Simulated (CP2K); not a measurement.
**PM3 run of [GeSiNH6]− (SMILES [SiH3][N-][GeH3])**

What is the vertical singlet–triplet gap of [GeSiNH6]− at PM3? 

The calculation is run with CP2K 2026.2.

5 further runs of the same task are left out: 2 that didn't finish, 3 set aside as unsound or not needed.

### 1 Starting point

[GeSiNH6]− has 9 atoms, charge -1, and is taken as a singlet. SMILES: `[SiH3][N-][GeH3]`. Geometry: a GFN2-xTB relaxation, a rough one for these elements and not checked as a minimum.

Bond lengths: Si1–N2 1.674 Å, N2–Ge3 1.744 Å, Si1–H4 1.498 Å, Si1–H5 1.486 Å, Si1–H6 1.499 Å, Ge3–H7 1.535 Å, Ge3–H8 1.555 Å, Ge3–H9 1.556 Å. Some angles: Si1–N2–Ge3 127.1°, N2–Si1–H4 118.7°, N2–Si1–H5 107.2°, N2–Si1–H6 118.7°, N2–Ge3–H7 109.5°, N2–Ge3–H8 120.1°, N2–Ge3–H9 120.0°, H4–Si1–H5 104.8°, H4–Si1–H6 101.0°, H5–Si1–H6 104.8°.

### 2 Energy and gradient at PM3

Input file molecule.xyz:

```xyz
9

Si    -0.689360     1.054450    -0.902660
N      0.690040     0.248460    -0.403230
Ge     0.798430    -0.994240     0.815790
H     -1.793400     0.266490    -1.537730
H     -0.275840     2.033610    -1.940750
H     -1.454640     1.860560     0.102370
H      2.260080    -1.438200     0.964750
H      0.065250    -2.351310     0.614910
H      0.399440    -0.679820     2.286560
```

Input file job.inp:

```
&GLOBAL
 PROJECT_NAME job
 RUN_TYPE ENERGY_FORCE
 PRINT_LEVEL MEDIUM
&END GLOBAL

&FORCE_EVAL
 METHOD QUICKSTEP
 &DFT
  CHARGE -1
  MULTIPLICITY 1
  &QS
   METHOD PM3
   EPS_DEFAULT 1.0E-10
   &SE
    &COULOMB
     CUTOFF [angstrom] 50
     RC_RANGE [angstrom] 0
    &END COULOMB
    &EXCHANGE
     CUTOFF [angstrom] 50
     RC_RANGE [angstrom] 0
    &END EXCHANGE
   &END SE
  &END QS
  &POISSON
   PERIODIC NONE
   POISSON_SOLVER ANALYTIC
  &END POISSON
  # SCF settings
  &SCF
   SCF_GUESS ATOMIC
   EPS_SCF 1.0E-06
   MAX_SCF 50
   &OT ON
    MINIMIZER DIIS
    PRECONDITIONER FULL_ALL
   &END OT
   &OUTER_SCF
    EPS_SCF 1.0E-06
    MAX_SCF 8
   &END OUTER_SCF
  &END SCF
  # extra output
  &PRINT
   &MOMENTS
    PERIODIC F
    REFERENCE COM
    MAX_MOMENT 1
   &END MOMENTS
   &MO_CUBES
    NLUMO 5
    NHOMO -1
    WRITE_CUBE F
   &END MO_CUBES
   &HIRSHFELD OFF
   &END HIRSHFELD
  &END PRINT
 &END DFT
 &SUBSYS
  &CELL
   ABC [angstrom] 12.1 12.4 12.2
   PERIODIC NONE
  &END CELL
  &TOPOLOGY
   COORD_FILE_NAME molecule.xyz
   COORD_FILE_FORMAT XYZ
   &CENTER_COORDINATES
   &END CENTER_COORDINATES
  &END TOPOLOGY
 &END SUBSYS
 &PRINT
  &FORCES ON
  &END FORCES
 &END PRINT
&END FORCE_EVAL
```

The run is started by

```
$ OMP_NUM_THREADS=1 cp2k.psmp -i job.inp > job.out 2>&1
```

The log of the run, cut to the lines that bear on the results:

```text
CP2K| version string:                                       CP2K version 2026.2
[...]
 GLOBAL| Method name                                                        CP2K
[...]
 GLOBAL| Run type                                                   ENERGY_FORCE
[...]
                             - Atoms:                                          9
[...]
                             - Spherical basis functions:                     18
[...]
 Number of electrons:                                                         20
[...]
     1 OT DIIS     0.15E+00    0.0     0.32809595       -12.4913535554 -1.25E+01
[...]
     4 OT DIIS     0.15E+00    0.0     0.00000058       -15.2201617360 -1.94E-10
  *** SCF run converged in     4 steps ***
  Core-core repulsion energy [eV]:                            724.14566819057643
  Core Hamiltonian energy [eV]:                              -630.54167699262302
  Two-electron integral energy [eV]:                        -1015.53130911146513
  Electronic energy [eV]:                                   -1138.30733154835571
  Total energy [eV]:                                         -414.16166335777922
  Atomic reference energy [eV]:                               414.89511967928621
  Heat of formation [kcal/mol]:                                16.91390592480701
[...]
 SE_DIPOLE| Moment [Debye]          0.19030735       1.84605902      -1.90121546
 SE_DIPOLE| Derivative [a.u.]       0.00000000       0.00000000       0.00000000
 *** WARNING in qs_scf_post_se.F:140 :: Printing of MO cube files not ***
 *** implemented for Semi-Empirical method.                           ***
 ENERGY| Total FORCE_EVAL ( QS ) energy [hartree]            -15.220161736038698
 FORCES| Atomic forces [hartree/bohr]
 FORCES|   Atom     x               y               z               |f|
 FORCES|      1 -2.20442305E-02  5.66661493E-03 -5.36351525E-04   2.27672197E-02
 FORCES|      2  3.13174761E-02  1.76499320E-02 -2.47216487E-02   4.36287099E-02
 FORCES|      3 -4.26637775E-03 -4.05698161E-02  4.16643611E-02   5.83097843E-02
 FORCES|      4 -4.55194859E-03 -3.45875123E-03 -4.14347983E-03   7.06056805E-03
 FORCES|      5  6.86181508E-04  6.69923447E-03 -6.67984275E-03   9.48529845E-03
 FORCES|      6 -2.76647026E-03  4.74729170E-03  4.16009341E-03   6.89177142E-03
 FORCES|      7 -1.78109356E-03  2.87266802E-03 -2.48916212E-03   4.19767124E-03
 FORCES|      8  2.31472187E-03  6.54050638E-03 -2.98791152E-04   6.94445370E-03
 FORCES|      9  1.09174111E-03 -1.47680210E-04 -6.95517840E-03   7.04188999E-03
 FORCES| Sum    -2.77555756E-17 -3.46944695E-17 -2.42861287E-16
 FORCES| Total atomic force                                       2.46892047E-16
[...]
```

It took 0.66 s on 1 thread of Arm Neoverse V1, shared host.

### 3 The triplet

molecule.xyz is that of step 2.

Input file mol.inp:

```
&FORCE_EVAL
  METHOD QUICKSTEP
  &DFT
    CHARGE -1
    MULTIPLICITY 3
    LSD T
    # Quickstep
    &QS
      METHOD PM3
      EPS_DEFAULT 1.0E-10
      &SE
        &COULOMB
          CUTOFF [angstrom] 50
          RC_RANGE [angstrom] 0
        &END COULOMB
        &EXCHANGE
          CUTOFF [angstrom] 50
          RC_RANGE [angstrom] 0
        &END EXCHANGE
      &END SE
    &END QS
    &POISSON
      PERIODIC NONE
      POISSON_SOLVER ANALYTIC
    &END POISSON
    &SCF
      SCF_GUESS ATOMIC
      EPS_SCF 1.0E-06
      MAX_SCF 150
      ADDED_MOS 4
      &DIAGONALIZATION
        ALGORITHM STANDARD
      &END DIAGONALIZATION
      &MIXING
        METHOD DIRECT_P_MIXING
        ALPHA 0.4
      &END MIXING
    &END SCF
    # extra output
    &PRINT
      &MOMENTS
        PERIODIC F
        REFERENCE COM
        MAX_MOMENT 1
      &END MOMENTS
      &MO ON
        ENERGIES T
        OCCUPATION_NUMBERS T
        NDIGITS 6
        &EACH
          QS_SCF 0
        &END EACH
        ADD_LAST NUMERIC
      &END MO
      &HIRSHFELD OFF
      &END HIRSHFELD
    &END PRINT
  &END DFT
  # atoms, cell and kinds
  &SUBSYS
    # vacuum box
    &CELL
      ABC [angstrom] 12.1 12.4 12.2
      PERIODIC NONE
    &END CELL
    &TOPOLOGY
      COORD_FILE_NAME molecule.xyz
      COORD_FILE_FORMAT XYZ
      &CENTER_COORDINATES
      &END CENTER_COORDINATES
    &END TOPOLOGY
  &END SUBSYS
  # extra output
  &PRINT
    &FORCES ON
    &END FORCES
  &END PRINT
&END FORCE_EVAL

&GLOBAL
  PROJECT mol
  RUN_TYPE ENERGY_FORCE
  PRINT_LEVEL MEDIUM
&END GLOBAL
```

The run is started by

```
$ OMP_NUM_THREADS=1 cp2k.psmp -i mol.inp -o mol.out
```

The log of the run, cut to the lines that bear on the results:

```text
CP2K| version string:                                       CP2K version 2026.2
[...]
 GLOBAL| Method name                                                        CP2K
[...]
 GLOBAL| Run type                                                   ENERGY_FORCE
[...]
                             - Atoms:                                          9
[...]
                             - Spherical basis functions:                     18
[...]
 Number of electrons:                                                         11
[...]
     1 P_Mix/Diag. 0.40E+00    0.0     0.44771875       -11.6430159057 -1.16E+01
[...]
   105 DIIS/Diag.  0.32E-05    0.0     0.00000061       -15.1759904887 -8.41E-10
  *** SCF run converged in   105 steps ***
  Core-core repulsion energy [eV]:                            724.14566819057643
  Core Hamiltonian energy [eV]:                              -625.21453238110053
  Two-electron integral energy [eV]:                        -1023.78167680060835
  Electronic energy [eV]:                                   -1137.10537078140464
  Total energy [eV]:                                         -412.95970259082827
  Atomic reference energy [eV]:                               414.89511967928621
  Heat of formation [kcal/mol]:                                44.63178187922728
[...]
 ENERGY| Total FORCE_EVAL ( QS ) energy [hartree]            -15.175990488697629
 FORCES| Atomic forces [hartree/bohr]
 FORCES|   Atom     x               y               z               |f|
 FORCES|      1 -2.71700789E-02  2.11313397E-02 -1.47905540E-02   3.74634114E-02
 FORCES|      2  1.72815002E-02  1.70182181E-02 -2.14070922E-02   3.23501715E-02
 FORCES|      3  1.99268529E-02 -6.80662064E-02  6.43570466E-02   9.57701277E-02
 FORCES|      4 -1.84636461E-03 -3.73099658E-03 -3.03524445E-03   5.15190320E-03
 FORCES|      5 -4.01478625E-03  9.22847346E-03 -8.11304643E-03   1.29269004E-02
 FORCES|      6 -3.23382510E-04  3.07810047E-03  3.85403756E-03   4.94296310E-03
 FORCES|      7 -2.37651077E-03  2.42416365E-03 -1.93332843E-03   3.90667782E-03
 FORCES|      8 -4.20969734E-04  1.14743885E-02 -7.46329750E-03   1.36945105E-02
 FORCES|      9 -1.05626032E-03  7.44251906E-03 -1.14685212E-02   1.37125400E-02
 FORCES| Sum     1.04083409E-16 -8.32667268E-17 -3.05311332E-16
 FORCES| Total atomic force                                       3.33139180E-16
[...]
```

Wall time 0.46 s (1 thread of Arm Neoverse V1, shared host).

### 4 Results

At PM3:

| quantity | value |
| --- | --- |
| singlet: total energy | -15.22016 Eh |
| singlet: heat of formation at this unrelaxed shape | 16.9 kcal/mol |
| singlet: largest force on an atom | 2.998 eV/Å |
| triplet: total energy | -15.17599 Eh |
| triplet: HOMO energy (highest over α and β) | -0.62 eV |
| triplet: LUMO energy (lowest over α and β) | 4.81 eV |
| triplet: heat of formation at this unrelaxed shape | 44.6 kcal/mol |
| triplet: largest force on an atom | 4.925 eV/Å |
| vertical energy of the triplet above the singlet | 1.202 eV |

At this shape the triplet lies 1.20 eV (116 kJ/mol) above the singlet. The largest force (singlet) is 3.00 eV/Å: the shape isn't a stationary point for this species at this level.
